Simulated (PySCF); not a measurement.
# CH₁₁NOSi₃: a tour of settings, part 3 of 3

PySCF 2.14.0. Atoms count from 0. Earlier steps stand in the parts before.

## 8. Side by side: spin-spin couplings

Couplings (Hz), each a mean over the pairs like the one named, with basis size and wall time:

```tsv
run	Si3–H13	Si5–H14	Si1–H9	Si3–H12	C0–H6	Si1–Si3	N2–H10	functions	time
PBE0/pcseg-1	-206.6	-208.9	-186.5	-185.3	127.2	128.1	-72.0	151	46 s
B3LYP/6-31G	-207.6	-204.7	-180.1	-179.9	138.5	104.1	-74.0	88	26 s
PBE0/6-31++G** in dichloromethane	-180.5	-185.4	-162.3	-162.6	134.6	94.3	-76.7	186	53 s
```

## 9. What came out

This closing draws on all 3 parts.

| quantity | value |
| --- | --- |
| ¹³C shifts against TMS (KT3/pcSseg-1) | -2.8 ppm |
| ¹H shifts against TMS (KT3/pcSseg-1, means over atoms taken as alike) | 5.74, 5.60, 5.49, 5.06, 0.15, -0.02 ppm |
| ²⁹Si shifts against TMS (KT3/pcSseg-1) | -28.4, -35.4, -49.7 ppm |
| ¹⁵N shifts against NH3 (KT3/pcSseg-1) | 7.5 ppm |
| ¹⁷O shifts against H2O (KT3/pcSseg-1) | -11.6 ppm |
| largest coupling of the table (PBE0/pcseg-1) | ¹J(Si,H) Si5–H14, -208.9 Hz (mean over like pairs) |
| range of the shift of Si5 | -71.3 to -49.7 ppm |
| range of J(Si3,H13), mean over like pairs | -207.6 to -180.5 Hz |

What this shows: Single values in the summary come from the first sound run of each kind (KT3/pcSseg-1; PBE0/pcseg-1), which need not be the best level. At KT3/pcSseg-1: The largest span, 168 ppm, is at O4, where the paramagnetic term is -58 ppm. In the run at PBE0/pcseg-1, the largest coupling of the table is Si5–H14 (mean over like pairs), -208.9 Hz, of which the Fermi-contact term gives -209.2 Hz. Couplings across rotatable bonds belong to this one conformer; where others are populated, the observed values are averages. Across the 2 runs the shift of Si5 moves most, between -71.3 (CAM-B3LYP/ANO-RCC-VDZP) and -49.7 ppm (KT3/pcSseg-1). The coupling Si3–H13, as a mean over pairs of its kind, runs from -207.6 Hz (B3LYP/6-31G) to -180.5 Hz (PBE0/6-31++G** in dichloromethane). Couplings from bases without tight functions are rough.

Wall time of the runs with 17 atoms in the input: B3LYP/6-31G indirect spin-spin coupling, 26 s; KT3/pcSseg-1 NMR shielding, 31 s; PBE0/pcseg-1 indirect spin-spin coupling, 46 s; PBE0/6-31++G** indirect spin-spin coupling, 53 s; CAM-B3LYP/ANO-RCC-VDZP NMR shielding, 99 s. They ran on one thread of Arm Neoverse V1. This isn't a like-for-like benchmark. The hosts were shared with other jobs, which can slow a run.
